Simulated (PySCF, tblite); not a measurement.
# C₄H₅F₃SeSi: geometry, infrared bands and NMR shifts

Wanted: the infrared bands and NMR shifts of C₄H₅F₃SeSi (`FC(F)=C(F)[C@@H]1[SiH2]C[Se]1`), by calculation.

The runs use tblite 0.8.0 and PySCF 2.14.0, with density-fitted response routines of our own; the level of theory stands in each step. All values are computed, except where a source is named. Atoms count from 0, in the outputs and in this text.

### 1 The starting structure

14 atoms, charge 0, multiplicity 1; geometry from: force field or distance geometry start.

Bonds of the start (Å): F0–C1 1.33, C1–F2 1.36, C1–C3 1.33, C3–F4 1.37, C3–C5 1.50, C5–Si6 1.86, Si6–C7 1.87, C7–Se8 1.93, Se8–C5 1.96, C5–H9 1.11, Si6–H10 1.46, Si6–H11 1.46, C7–H12 1.12, C7–H13 1.10.

### 2 Relaxing the molecule with GFN2-xTB

Job settings and geometry (Å):

```
{"job": {"kind": "relax", "xc": "GFN2-xTB", "basis": "xTB"}, "charge": 0, "multiplicity": 1}
F     -3.746700     0.178600    -0.318700
C     -2.565000     0.620000     0.105700
F     -2.383000     1.940100     0.397600
C     -1.515300    -0.173700     0.283600
F     -1.548000    -1.524400     0.059200
C     -0.197900     0.352000     0.777900
Si     1.149100     0.033800    -0.468200
C      2.217900    -0.663800     0.896100
Se     0.688800    -0.843400     2.053600
H     -0.247000     1.396600     1.137400
H      0.843400    -0.995900    -1.452400
H      1.674800     1.286900    -0.992900
H      2.633900    -1.663300     0.602900
H      2.994300     0.055900     1.176200
```

On the command line:

```sh
OMP_NUM_THREADS=1 python probes_run.py task.json out
```

The driver reads the jobs from task.json and runs them one after another.

The program printed:

```text
step      E/eV     max force
  0    -820.04551    1.880
  1    -820.23292    1.040
  2    -820.33575    0.841
  3    -820.39643    1.010
  4    -820.44274    0.500
  5    -820.46817    0.410
  6    -820.48217    0.360
  7    -820.49036    0.327
  8    -820.49805    0.205
  9    -820.50374    0.184
 10    -820.50867    0.242
 11    -820.51256    0.227
 12    -820.51523    0.138
 13    -820.51676    0.127
 14    -820.51787    0.091
 15    -820.51872    0.090
 16    -820.51925    0.053
 17    -820.51962    0.046
 18    -820.52003    0.067
 19    -820.52058    0.093
 20    -820.52127    0.090
 21    -820.52197    0.090
 22    -820.52272    0.086
 23    -820.52367    0.094
 24    -820.52492    0.132
 25    -820.52634    0.134
 26    -820.52761    0.098
 27    -820.52857    0.074
 28    -820.52937    0.090
 29    -820.53025    0.107
 30    -820.53128    0.112
 31    -820.53247    0.105
 32    -820.53373    0.093
 33    -820.53490    0.089
 34    -820.53586    0.085
 35    -820.53674    0.090
 36    -820.53780    0.105
 37    -820.53917    0.107
 38    -820.54069    0.123
 39    -820.54206    0.119
 40    -820.54324    0.111
 41    -820.54435    0.094
 42    -820.54553    0.104
 43    -820.54672    0.086
 44    -820.54749    0.160
 45    -820.54823    0.068
 46    -820.54870    0.050
 47    -820.54942    0.058
 48    -820.54995    0.062
 49    -820.55078    0.075
 50    -820.55150    0.083
 51    -820.55221    0.067
 52    -820.55277    0.050
 53    -820.55308    0.055
 54    -820.55330    0.033
 55    -820.55343    0.025
 56    -820.55360    0.027
 57    -820.55380    0.036
 58    -820.55398    0.031
 59    -820.55410    0.028
 60    -820.55420    0.028
 61    -820.55430    0.025
 62    -820.55440    0.022
 63    -820.55447    0.022
 64    -820.55452    0.019
 65    -820.55457    0.016
 66    -820.55463    0.017
 67    -820.55470    0.018
 68    -820.55476    0.020
 69    -820.55481    0.019
 70    -820.55484    0.015
 71    -820.55488    0.014
 72    -820.55491    0.013
 73    -820.55495    0.016
 74    -820.55497    0.018
 75    -820.55501    0.018
 76    -820.55505    0.016
 77    -820.55512    0.018
 78    -820.55519    0.020
 79    -820.55526    0.017
 80    -820.55530    0.016
 81    -820.55534    0.017
 82    -820.55540    0.020
 83    -820.55547    0.020
 84    -820.55555    0.023
 85    -820.55561    0.021
 86    -820.55567    0.019
 87    -820.55573    0.021
 88    -820.55583    0.028
 89    -820.55595    0.033
 90    -820.55609    0.039
 91    -820.55627    0.039
 92    -820.55655    0.043
 93    -820.55696    0.053
 94    -820.55746    0.057
 95    -820.55789    0.055
 96    -820.55794    0.100
 97    -820.55833    0.107
 98    -820.55886    0.040
 99    -820.55924    0.036
100    -820.55633    0.283
101    -820.56023    0.056
102    -820.56065    0.047
103    -820.55153    0.392
104    -820.56102    0.038
105    -820.56129    0.033
106    -820.56031    0.178
107    -820.56190    0.031
108    -820.56214    0.031
109    -820.56246    0.067
110    -820.56267    0.048
111    -820.56313    0.031
112    -820.56330    0.033
113    -820.56338    0.028
114    -820.56344    0.020
115    -820.56352    0.020
116    -820.56371    0.029
117    -820.56378    0.027
118    -820.56387    0.015
119    -820.56391    0.013
120    -820.56394    0.010
```

Step by step: (not every step is listed)

```
step  energy from step 0 (eV)  largest force (eV/Å)
   0                   0.0000                1.8801
   1                  -0.1874                1.0402
   2                  -0.2902                0.8408
   3                  -0.3509                1.0099
   4                  -0.3972                0.5001
   5                  -0.4227                0.4103
   6                  -0.4367                0.3603
   7                  -0.4448                0.3266
   8                  -0.4525                0.2054
  18                  -0.4745                0.0672
  28                  -0.4839                0.0905
  38                  -0.4952                0.1232
  48                  -0.5044                0.0618
  58                  -0.5085                0.0312
  68                  -0.5092                0.0198
  78                  -0.5097                0.0197
  88                  -0.5103                0.0284
  98                  -0.5133                0.0395
 108                  -0.5166                0.0312
 115                  -0.5180                0.0203
 116                  -0.5182                0.0290
 117                  -0.5183                0.0268
 118                  -0.5184                0.0151
 119                  -0.5184                0.0135
 120                  -0.5184                0.0099
```

Close pairs (by a distance rule), those that changed most:

```
  bond  before (Å)  after (Å)  change (Å)
C5–Si6       1.862      1.938      +0.076
C5–Se8       1.960      2.027      +0.067
C7–Se8       1.926      1.989      +0.063
Si6–C7       1.868      1.911      +0.043
 C3–C5       1.502      1.462      -0.040
C7–H12       1.122      1.087      -0.034
 C1–F2       1.364      1.332      -0.032
 C5–H9       1.106      1.088      -0.018
```

The end geometry stands in the next job.

### 3 Infrared spectrum with GFN2-xTB

Job settings and geometry (Å):

```
{"job": {"kind": "ir", "xc": "GFN2-xTB", "basis": "xTB"}, "charge": 0, "multiplicity": 1}
F     -3.752538    -0.223091     0.037750
C     -2.624015     0.417329     0.316647
F     -2.868731     1.684757     0.644199
C     -1.393955    -0.087196     0.253255
F     -1.258620    -1.385155    -0.101433
C     -0.146947     0.623353     0.533816
Si     1.355772     0.121367    -0.582097
C      2.088248    -0.845995     0.894451
Se     0.772225    -0.103004     2.188109
H     -0.342816     1.684727     0.668109
H      0.962055    -0.686632    -1.731909
H      2.121858     1.323166    -0.902824
H      1.983636    -1.927345     0.846712
H      3.103151    -0.596755     1.193075
```

The program printed:

```text
mode    cm-1     km/mol
  1      33.2      0.62
  2      41.1      0.56
  3      85.2      0.99
  4     123.7      0.21
  5     159.8      3.85
  6     181.7      5.55
  7     260.2      3.83
  8     312.7      4.88
  9     399.3      5.24
 10     440.4     11.47
 11     450.8     33.04
 12     466.9      7.23
 13     486.9      5.11
 14     539.8     19.64
 15     557.5      5.74
 16     594.2     39.65
 17     655.7    119.86
 18     701.9     43.90
 19     715.6     83.22
 20     728.7    199.24
 21     737.5     80.77
 22     803.5     20.65
 23     943.1      7.69
 24     998.6     23.02
 25    1043.3    260.21
 26    1071.1     23.24
 27    1197.3    194.69
 28    1213.9    122.46
 29    1225.7     76.27
 30    1412.9      6.04
 31    1751.6     99.04
 32    2295.5    224.56
 33    2308.1    320.63
 34    2994.6      1.32
 35    2996.0     10.76
 36    3002.7      9.86
```

The strongest bands and the atoms that carry them (share of the mass-weighted mode):

```
cm⁻¹  km/mol                               atoms
 656   119.9         H10 37 %, H11 31 %, C5 13 %
 729   199.2                  H10 43 %, H11 31 %
1043   260.2  H9 31 %, C3 23 %, C1 13 %, F4 12 %
1197   194.7           C1 73 %, F2 15 %, F0 12 %
1214   122.5                    H9 56 %, C5 26 %
1752    99.0                    C1 52 %, C3 44 %
2296   224.6                            H11 92 %
2308   320.6                            H10 92 %
```

### 4 Nuclear shieldings: PBE0/pcSseg-1

Settings changed since step 3:

```diff
@@ -1,2 +1,2 @@
-{"job": {"kind": "ir", "xc": "GFN2-xTB", "basis": "xTB"}, "charge": 0, "multiplicity": 1}
+{"job": {"kind": "nmr", "xc": "PBE0", "basis": "pcSseg-1"}, "charge": 0, "multiplicity": 1}
 F     -3.752538    -0.223091     0.037750
```

Level: GIAO PBE0/pcSseg-1 NMR shielding, non-relativistic, gas phase.

The program printed:

```text
coarse grid: 62728 points
cycle   1  E = -3144.6688149869  dE =  2.708e-01  |g| = 9.906e-01  |ddm| = 3.774e+00
cycle   2  E = -3144.5477223014  dE =  1.211e-01  |g| = 1.208e+00  |ddm| = 1.324e+00
cycle   3  E = -3144.7697859606  dE = -2.221e-01  |g| = 2.265e-01  |ddm| = 9.477e-01
cycle   4  E = -3144.7779473469  dE = -8.161e-03  |g| = 5.771e-02  |ddm| = 1.977e-01
cycle   5  E = -3144.7783710184  dE = -4.237e-04  |g| = 2.060e-02  |ddm| = 6.217e-02
cycle   6  E = -3144.7784467815  dE = -7.576e-05  |g| = 3.857e-03  |ddm| = 1.985e-02
cycle   7  E = -3144.7784490354  dE = -2.254e-06  |g| = 1.547e-03  |ddm| = 4.340e-03
final grid: 131504 points
cycle   8  E = -3144.7784445660  dE =  1.193e-06  |g| = 2.736e-03  |ddm| = 4.262e-03
cycle   9  E = -3144.7784404610  dE =  4.105e-06  |g| = 4.916e-03  |ddm| = 6.592e-03
cycle  10  E = -3144.7784463913  dE = -5.930e-06  |g| = 2.010e-04  |ddm| = 4.290e-03
cycle  11  E = -3144.7784463987  dE = -7.422e-09  |g| = 2.514e-05  |ddm| = 1.914e-04
cycle  12  E = -3144.7784463988  dE = -1.019e-10  |g| = 6.164e-06  |ddm| = 2.790e-05
converged SCF energy = -3144.7784463988

GIAO shielding tensors (ppm)
atom      isotropic    diamagn.    paramagn.     s11        s22        s33       span
  0 F      275.406     469.258    -193.851    252.771    283.086    290.361     37.590
  1 C       22.310     250.104    -227.794    -33.285     44.579     55.637     88.922
  2 F      292.520     474.458    -181.938    252.093    296.626    328.840     76.747
  3 C       46.525     248.815    -202.290     10.374     46.009     83.193     72.818
  4 F      355.028     474.157    -119.129    309.091    357.389    398.604     89.513
  5 C      157.054     250.008     -92.954    137.739    156.097    177.325     39.586
  6 Si     363.250     877.470    -514.220    298.046    369.228    422.477    124.431
  7 C      178.945     252.576     -73.631    158.742    175.847    202.246     43.504
  8 Se    1327.736    2998.369   -1670.633    700.328   1075.824   2207.056   1506.728
  9 H       28.003      31.546      -3.543     22.003     28.385     33.620     11.617
 10 H       26.104      27.904      -1.800     22.435     24.238     31.639      9.204
 11 H       26.055      28.300      -2.245     23.006     24.180     30.979      7.974
 12 H       28.798      29.608      -0.810     23.693     26.935     35.767     12.074
 13 H       29.687      28.950       0.737     24.219     26.954     37.887     13.668
```

Wall time 93 s (1 thread of Arm Neoverse N1, shared host); peak memory 0.9 GiB.

The references, computed at this level on geometries of the same kind, shield at (ppm): 1H TMS 31.72, 13C TMS 186.9, 29Si TMS 349.2, 19F CFCl3 170.9, 77Se Me2Se 1758. Their shielding less the atom's gives the shift. The references are single molecules in the gas phase, so shifts against H2O, NH3, PH3, H3PO4 or CFCl3 are not on the usual liquid scales and can be off by tens of ppm.

```
atoms                                                environment  σ (ppm)  δ (ppm)
   C1                            fully substituted alkene carbon     22.3    164.6
   C3                            fully substituted alkene carbon     46.5    140.4
   C5                         allylic sp3 CH bonded to Se and Si    157.1     29.9
   C7                                sp3 CH2 bonded to Se and Si    178.9      8.0
  H11  hydrogen on a silicon bonded to 2 C, in a 4-membered ring    26.05     5.66
  H10  hydrogen on a silicon bonded to 2 C, in a 4-membered ring    26.10     5.61
   H9          hydrogen on an allylic sp3 CH bonded to Se and Si    28.00     3.71
  H12                 hydrogen on an sp3 CH2 bonded to Se and Si    28.80     2.92
  H13                 hydrogen on an sp3 CH2 bonded to Se and Si    29.69     2.03
   F0                                           vinylic fluorine    275.4   -104.5
   F2                                           vinylic fluorine    292.5   -121.6
   F4                                           vinylic fluorine    355.0   -184.1
  Si6           silicon bonded to 2 C, 2 H, in a 4-membered ring    363.3    -14.1
  Se8               selenium bonded to 2 C, in a 4-membered ring     1328      431
```

The run also stored atomic charges by several schemes (e):

```
atoms  Mulliken    IAO  Hirshfeld  ESP fit
   F0     -0.24  -0.23      -0.07    -0.16
   C1      0.57   0.50       0.14     0.39
   F2     -0.24  -0.25      -0.07    -0.15
   C3      0.25   0.19       0.02     0.08
   F4     -0.27  -0.27      -0.07    -0.16
   C5     -0.64  -0.50      -0.15    -0.36
  Si6      0.76   0.79       0.35     0.32
   C7     -0.54  -0.65      -0.18    -0.35
  Se8     -0.05   0.13       0.04    -0.06
```

Mayer bond orders: F0–C1 1.01, C1–F2 1.01, C1–C3 1.71, C3–F4 0.94, C3–C5 0.91, C5–Si6 0.80, Si6–C7 0.88, C7–Se8 1.00, Se8–C5 1.00.

Ring of atoms C5, Si6, C7, Se8: NICS(0) -3.5, NICS(1) 0.0, NICS(1)zz 7.9 ppm (means of both faces).

The fields below are evaluated on a grid from the run's orbitals.

Frontier orbitals at PBE0/pcSseg-1, with the share of their density that lies nearest to each atom:

```
orbital  energy (eV)                      lies on
   HOMO        -6.52                     Se8 79 %
   LUMO        -1.23  Se8 37 %; C5 13 %; Si6 11 %
```

ELF in a plane through or near 5 of the atoms.

Values, 10 rows by 14 columns:
```
0.00 0.00 0.00 0.00 0.00 0.00 0.00 0.00 0.00 0.00 0.00 0.00 0.00 0.00
0.00 0.00 0.00 0.00 0.00 0.00 0.00 0.00 0.00 0.00 0.00 0.00 0.00 0.00
0.00 0.00 0.00 0.00 0.03 0.07 0.00 0.28 0.31 0.00 0.02 0.00 0.00 0.00
0.00 0.00 0.00 0.00 0.01 0.03 0.06 0.99 0.97 0.13 0.83 0.50 0.02 0.00
0.00 0.00 0.08 0.80 0.28 0.13 0.40 0.26 0.48 0.10 0.34 0.77 0.05 0.00
0.00 0.00 0.59 1.00 0.67 0.72 0.32 0.53 0.72 0.90 0.45 0.07 0.03 0.00
0.00 0.00 0.04 0.26 0.79 0.51 0.39 0.04 0.26 0.52 0.13 0.48 0.11 0.00
0.00 0.00 0.00 0.10 0.91 0.12 0.07 0.01 0.03 0.00 0.00 0.04 0.00 0.00
0.00 0.00 0.00 0.00 0.01 0.00 0.00 0.00 0.00 0.00 0.00 0.00 0.00 0.00
0.00 0.00 0.00 0.00 0.00 0.00 0.00 0.00 0.00 0.00 0.00 0.00 0.00 0.00
```
The map spans 12.5 Å across and 9.1 Å up, centred on the molecule. Atoms in the plane (x, y in Å): F2 (3.1, 1.0), C5 (0.3, 0.5), C7 (-2.2, -0.5), H9 (0.7, 1.5), H13 (-3.2, -0.1).

log10 of the density (e/Å³) in the same plane.

Ten even steps from ' ' (-4.0) to '@' (1.1):
```
                                                        
                                                        
                ..........                              
              ....::::::::::::::::..                    
            ....::----------====--::::------::          
            ..::--------====++++++==--++++++==::..      
          ..::----======++**####**++++##%%##**==::      
        ..----====++++++**##%%%%##++**%%@@@@##++--      
      ..--==++++++********##%%%%##++**%%@@@@##++--      
      ::--++**######****####%%####****##%%##**++--      
      ::==++##%%%%%%####**################**++++--..    
      ::--++**##%%%%##**********########******++==..    
      ..--==++**######****++++++******++******++==..    
      ..::--==**####**++++++++++++++====++++++==--      
        ..::--==++++==============------------::..      
          ..::--====----::::::--::::::........          
            ..::::::::............                      
                                                        
                                                        
                                                        
```
The map spans 12.5 Å across and 9.1 Å up, centred on the molecule. Atoms in the plane (x, y in Å): F2 (3.1, 1.0), C5 (0.3, 0.5), C7 (-2.2, -0.5), H9 (0.7, 1.5), H13 (-3.2, -0.1).

On the surface of density 0.002 e/bohr³ the electrostatic potential runs from -0.83 V near Se8 to 1.51 V near Si6.

### 5 Results

| quantity | value |
| --- | --- |
| strongest single infrared mode (GFN2-xTB) | 2308 cm⁻¹, 321 km/mol |
| zero-point energy (GFN2-xTB) | 48.5 kcal/mol |
| 13C shifts against TMS (PBE0/pcSseg-1) | 164.6, 140.4, 29.9, 8.0 ppm |
| 1H shifts against TMS (PBE0/pcSseg-1) | 5.66, 5.61, 3.71, 2.92, 2.03 ppm |
| 19F shifts against CFCl3 (PBE0/pcSseg-1) | -104.5, -121.6, -184.1 ppm |
| 29Si shifts against TMS (PBE0/pcSseg-1) | -14.1 ppm |
| 77Se shifts against Me2Se (PBE0/pcSseg-1) | 431 ppm |
| surface potential, least and greatest | -0.83 V and 1.51 V |

In words: The optimisation took 120 steps and gained 0.518 eV; among the close pairs (by a distance rule), C5–Si6 changed most, from 1.862 to 1.938 Å. No mode is imaginary among the 36: a minimum at this level. The strongest single mode, at 2308 cm⁻¹, moves mainly H10. GFN2-xTB is a fitted tight-binding method: band positions and strengths are rough. Its intensities can rank the bands wrongly. At PBE0/pcSseg-1: The largest span, 1507 ppm, is at Se8, where the paramagnetic term is -1671 ppm. At PBE0/pcSseg-1, counted by nearest atom on the grid, the HOMO lies on Se8 79 %, the LUMO on Se8 37 %; C5 13 %. Spin-orbit coupling is left out, which matters for shieldings and couplings at and beside the heavy atoms.
